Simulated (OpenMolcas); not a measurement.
# CdH2 (SMILES [H][Cd][H]): ACPF/def2-TZVP (core potential), part 2 of 2

OpenMolcas 26.06. Earlier steps stand in the parts before.

## Step 3: The distorted shape, same level

Contents of test.inp:

```
&GATEWAY
COORD
3
angstrom
Cd       0.138630      -0.087569      -0.075489
H        0.071264      -0.036854       1.754592
H       -0.036664       0.051624      -1.635365
BASIS
def2-TZVP
GROUP
NoSym
&SEWARD
&SCF
PRORBITALS
0
&MOTRA
FROZEN
0
&GUGA
ELECTRONS
22
SPIN
1
INACTIVE
11
ACTIVE
0
CIALL
1
&CPF
ACPF
```

Run with:

```
$ export MOLCAS_MEM=1860
$ pymolcas test.inp > test.log
```

Standard output:

```text
--- Start Module: gateway ---

                                              &GATEWAY

                       available to each process: 1.9 GB of memory, 1 thread

++    Symmetry information:
      ---------------------

                    Character Table for C1

                             E
                    a        1  x, y, xy, Rz, z, xz, Ry, yz, Rx, I
--

++    Basis set information:
      ----------------------

      Basis set label: CD.DEF2-TZVP....ECP.....

      Electronic valence basis set:
      ------------------
      Associated Effective Charge  20.000000 au
      Associated Actual Charge     48.000000 au
      Nuclear Model: Point charge

      Shell  nPrim  nBasis  Cartesian Spherical Contaminant
         s       7       6        X
         p       7       4        X
         d       6       3                 X
         f       1       1                 X

      Pseudo Potential specification:
      =======================================

      Number of Core Electrons:  28

      Potential  nTerms
           H       2
         s-H       4
         p-H       4
         d-H       4

      Effective Core Potential specification:
      =======================================

      Basis set label: H.DEF2-TZVP.........

      Electronic valence basis set:
      ------------------
      Associated Effective Charge   1.000000 au
      Associated Actual Charge      1.000000 au
      Nuclear Model: Point charge

      Shell  nPrim  nBasis  Cartesian Spherical Contaminant
         s       5       3        X
         p       1       1        X
--

++    Molecular structure info:
      -------------------------

                    ************************************************
                    **** Cartesian Coordinates / bohr, angstrom ****
                    ************************************************

     Center  Label                x              y              z                     x              y              z
        1      CD1              0.261973      -0.165481      -0.142654              0.138630      -0.087569      -0.075489
        2      H2               0.134669      -0.069644       3.315698              0.071264      -0.036854       1.754592
        3      H3              -0.069285       0.097555      -3.090392             -0.036664       0.051624      -1.635365

                    ***************************************
                    *    InterNuclear Distances / bohr    *
                    ***************************************

               1 CD1           2 H2            3 H3
    1 CD1      0.000000
    2 H2       3.462021        0.000000
    3 H3       2.977932        6.411517        0.000000

                    *******************************************
                    *    InterNuclear Distances / angstrom    *
                    *******************************************

               1 CD1           2 H2            3 H3
    1 CD1      0.000000
    2 H2       1.832023        0.000000
    3 H3       1.575854        3.392829        0.000000
--

            Nuclear Potential Energy             12.64901101 au

--- Stop Module: gateway /rc=_RC_ALL_IS_WELL_ ---

--- Start Module: seward ---

                                              &SEWARD

                       available to each process: 1.9 GB of memory, 1 thread

               SEWARD will generate:
                  Multipole Moment integrals up to order  2
                  Kinetic Energy integrals
                  Nuclear Attraction integrals (point charge)
                  One-Electron Hamiltonian integrals modified with ECP contributions
                  Velocity integrals
                  Pseudo Potential integrals
                  Orbital angular momentum around (  0.2580  -0.1624  -0.1382 )
                  Velocity quadrupole around (  0.2580  -0.1624  -0.1382 )
                  Two-Electron Repulsion integrals

                   Integrals are discarded if absolute value <: 1.00E-14
                   Integral cutoff threshold is set to       <: 1.00E-16

            Nuclear Potential Energy             12.64901101 au

      Basis set specifications :
      Symmetry species         a
      Basis functions           52

--- Stop Module: seward /rc=_RC_ALL_IS_WELL_ ---

--- Start Module: scf ---

                                                &SCF

                       available to each process: 1.9 GB of memory, 1 thread

++    Input section:
      --------------

      Header of the integral files:

      Cartesian coordinates in angstrom:
      -----------------------------------------------------
      No.  Label        X            Y            Z
      -----------------------------------------------------
       1   CD1        0.13863000  -0.08756900  -0.07548900
       2   H2         0.07126400  -0.03685400   1.75459200
       3   H3        -0.03666400   0.05162400  -1.63536500
      -----------------------------------------------------
      Nuclear repulsion energy =   12.64901101
--

++    Orbital specifications:
      -----------------------

      Symmetry species               1
                                     a
      Frozen orbitals                0
      Occupied orbitals             11
      Secondary orbitals            41
      Deleted orbitals               0
      Total number of orbitals      52
      Number of basis functions     52
--

      Molecular charge                           0.000

++    Optimization specifications:
      ----------------------------

[... 20 lines left out ...]
++ Convergence information
                                   SCF        iterations: Energy and convergence statistics
[... 13 lines left out ...]
       Convergence after   9 Iterations
[... 3 lines left out ...]
 *                                             SCF/KS-DFT Program, Final results                                             *
 *                                                       Final Results                                                       *
[... 36 lines left out ...]
      Dipole Moment (debye):
[... 19 lines left out ...]
      *** WARNING: Default frozen orbitals is overwritten by user input.
[... 15 lines left out ...]
      Nuclear repulsion energy =   12.64901101
[... 101 lines left out ...]
      Nuclear repulsion energy =   12.64901101
[... 34 lines left out ...]
      REFERENCE STATE:
      ------------------------------

      Number of reference states                 1
      One closed shell reference state

      OPTIONS:
      --------

      Print parameter                            5
      Pulay diagonalization
      First order interacting space

      INTERNAL CONFIGURATIONS

      NUMBER OF VALENCE STATES               1
      NUMBER OF DOUBLET COUPLED SINGLES     11
      NUMBER OF TRIPLET COUPLED DOUBLES     55
      NUMBER OF SINGLET COUPLED DOUBLES     66

      FULL-SPACE CONFIGURATIONS (FORMAL)

      NUMBER OF VALENCE STATES               1
      NUMBER OF DOUBLET COUPLED SINGLES    451
      NUMBER OF TRIPLET COUPLED DOUBLES  45100
      NUMBER OF SINGLET COUPLED DOUBLES  56826

      FULL-SPACE CONFIGURATIONS (REAL)

      NUMBER OF VALENCE STATES               1
      NUMBER OF DOUBLET COUPLED SINGLES    451
      NUMBER OF TRIPLET COUPLED DOUBLES  45100
      NUMBER OF SINGLET COUPLED DOUBLES  56826

      FORMAL NUMBER OF CONFIGURATIONS  102378
        REAL NUMBER OF CONFIGURATIONS  102378
  NUMBER OF TWO-ELECTRON INTEGRALS:               950131

      STATISTICS FOR INTEGRALS, FIRST ENTRY 10**3-10**4

               0         0         0        15      1763
           19505    136532    209436     97560     24079
            3931       473        67         0         0
               0         0         0         0         0

      REFERENCE ENERGY     -167.97997120
  ITER      TOTAL ENERGY          CORR ENERGY           DECREASE
   1        -167.97997120           0.00000000        -167.97997120
   2        -168.46109972          -0.48112852          -0.48112852
   3        -168.48627540          -0.50630420          -0.02517568
[... 6 lines of this table left out ...]
  10        -168.48965679          -0.50968559          -0.00000038

     CALCULATION CONVERGED

     FINAL ACPF ENERGY        -168.48965679
     FINAL CORRELATION ENERGY   -0.50968559  REFERENCE ENERGY    -167.97997120
     SUM OF SQUARED CPX(BAR)    0.1232

     FIRST ORDER RELATIVISTIC CORRECTIONS
     MASS-VELOCITY               0.00000000
     1-EL DARWIN CONTACT         0.00000000
     TOTAL REL. CORRECTION       0.00000000
     TOTAL REL. ENERGY        -168.48965679

      PRINTOUT OF CI-COEFFICIENTS LARGER THAN      0.05

      WAVE FUNCTION NOT NORMALIZED

      CONFIGURATION      1   COEFFICIENT  1.000000   REFERENCE

      ORBITALS       0  0  1  2  3  4  5  6  7  8  9 10 11
      OCCUPATION     0  0  2  2  2  2  2  2  2  2  2  2  2
      SPIN-COUPLING  0  0  3  3  3  3  3  3  3  3  3  3  3
      SYMMETRY       0  0  1  1  1  1  1  1  1  1  1  1  1

      CONFIGURATION    373   COEFFICIENT  0.055789   DOUBLET

      ORBITALS       0 14  1  2  3  4  5  6  7  8  9 10 11
      OCCUPATION     0  1  2  2  2  2  2  2  2  2  2  1  2
      SPIN-COUPLING  0  1  3  3  3  3  3  3  3  3  3  2  3
      SYMMETRY       0  1  1  1  1  1  1  1  1  1  1  1  1

      CONFIGURATION    375   COEFFICIENT  0.054926   DOUBLET

      ORBITALS       0 16  1  2  3  4  5  6  7  8  9 10 11
      OCCUPATION     0  1  2  2  2  2  2  2  2  2  2  1  2
      SPIN-COUPLING  0  1  3  3  3  3  3  3  3  3  3  2  3
      SYMMETRY       0  1  1  1  1  1  1  1  1  1  1  1  1

++    Molecular orbitals:
      -------------------

      Title:  ACPF natural orbitals

      Molecular orbitals for symmetry species 1: a

          Orbital            1         2         3         4         5         6         7         8         9        10
          Occ. No.          1.9967    1.9940    1.9938    1.9938    1.9804    1.9804    1.9802    1.9801    1.9771    1.9542

        1 CD1    1s         0.1965    0.0031   -0.0022    0.0000    0.0000   -0.0001    0.0000    0.0002   -0.0008   -0.0602
[... 50 lines of this table left out ...]
       52 H3     *pz        0.0015   -0.0029    0.0002    0.0000   -0.0000   -0.0000   -0.0000    0.0026    0.0139    0.0152

          Orbital           11        12        13        14        15        16        17        18        19        20
          Occ. No.          1.9423    0.0479    0.0166    0.0152    0.0151    0.0110    0.0109    0.0093    0.0091    0.0082

        1 CD1    1s        -0.0109    0.0477    0.0001   -0.0000   -0.0004   -0.0000   -0.0090    0.0595    0.0654    0.0020
[... 50 lines of this table left out ...]
       52 H3     *pz       -0.0150    0.0148   -0.0602    0.0001    0.0056   -0.0001   -0.0127    0.0729   -0.2551   -0.0061

          Orbital           21        22        23        24        25        26        27        28        29        30
          Occ. No.          0.0082    0.0075    0.0074    0.0074    0.0074    0.0074    0.0074    0.0072    0.0043    0.0027

        1 CD1    1s         0.0000   -0.0140    0.0000    0.0020    0.0000   -0.0002   -0.0000    0.0203   -0.1240   -0.0010
[... 50 lines of this table left out ...]
       52 H3     *pz       -0.0000    0.0770    0.0001   -0.0085   -0.0000    0.0008   -0.0000   -0.0824    0.1018   -0.0704

          Orbital           31        32        33        34        35        36        37        38        39        40
          Occ. No.          0.0026    0.0024    0.0022    0.0021    0.0017    0.0010    0.0010    0.0006    0.0005    0.0005

        1 CD1    1s        -0.0000   -0.1427   -0.0263    0.0000    0.0562    0.0111   -0.0000   -0.0192    0.0002   -0.0000
[... 50 lines of this table left out ...]
       52 H3     *pz       -0.0003   -0.1440   -0.0565   -0.0004    0.4569   -0.1654    0.0006    0.4174    0.0323    0.0001

          Orbital           41        42        43        44        45        46
          Occ. No.          0.0004    0.0004    0.0004    0.0004    0.0002    0.0001

        1 CD1    1s         0.0026   -0.0004   -0.0000   -0.0144    0.0034   -0.0391
[... 50 lines of this table left out ...]
       52 H3     *pz       -0.6293    0.2590    0.0005   -0.6696    0.1048    0.5772
--

++    Molecular charges:
      ------------------

      Mulliken charges per centre and basis function type
      ---------------------------------------------------

                CD1     H2      H3
      1s       0.0366  0.2037  0.2270
      2s      -0.4327  0.0000  0.0000
      2px      1.7230  0.0000  0.0000
[... 25 lines of this table left out ...]
      N-E      0.3249 -0.1652 -0.1597

      Total electronic charge=   22.000000

      Total            charge=    0.000000
--

++    Molecular properties:
      ---------------------

      Dipole Moment (debye):
      Origin of the operator (angstrom)=    0.1365   -0.0859   -0.0731
                   X=  3.0267E-01               Y= -2.3662E-01               Z= -5.5298E-01           Total=  6.7333E-01
      Quadrupole Moment (debye*angstrom):
      Origin of the operator (angstrom)=    0.1365   -0.0859   -0.0731
                  XX= -2.1733E+01              XY=  1.7740E-02              XZ= -2.2159E-01              YY= -2.1724E+01
                  YZ=  1.8267E-01              ZZ= -2.9559E+01
      In traceless form (debye*angstrom)
                  XX=  3.9091E+00              XY=  2.6610E-02              XZ= -3.3238E-01              YY=  3.9214E+00
                  YZ=  2.7401E-01              ZZ= -7.8304E+00
--

--- Stop Module: cpf /rc=_RC_ALL_IS_WELL_ ---
--- Module cpf spent 1 second ---

.##################.
.# Happy landing! #.
.##################.

    Timing: Wall=3.02 User=2.59 System=0.41
```

Run time: 3.3 s. Hardware: 1 thread of Intel Xeon 6975P-C (Granite Rapids), shared host; peak memory 0.38 GiB.

## Step 4: Results

The summary covers parts 1 to 2.

At ACPF/def2-TZVP (core potential):

```
                                              quantity          value
                             first shape: total energy  -168.49749 Eh
       first shape: dipole moment (mean-field density)         0.00 D
      first shape: HOMO energy (Hartree–Fock orbitals)      -10.56 eV
      first shape: LUMO energy (Hartree–Fock orbitals)        1.50 eV
    first shape: HOMO–LUMO gap (Hartree–Fock orbitals)       12.06 eV
                       first shape: correlation energy     -510.2 mEh
                         distorted shape: total energy  -168.48966 Eh
   distorted shape: dipole moment (mean-field density)         0.85 D
  distorted shape: HOMO energy (Hartree–Fock orbitals)      -10.30 eV
  distorted shape: LUMO energy (Hartree–Fock orbitals)        1.40 eV
distorted shape: HOMO–LUMO gap (Hartree–Fock orbitals)       11.70 eV
                   distorted shape: correlation energy     -509.7 mEh
                energy change with the atoms displaced       0.213 eV
```

**Reading.** With the atoms displaced the energy rises by 0.21 eV (4.9 kcal/mol). The first shape isn't relaxed at this level, so the change isn't measured from a minimum.
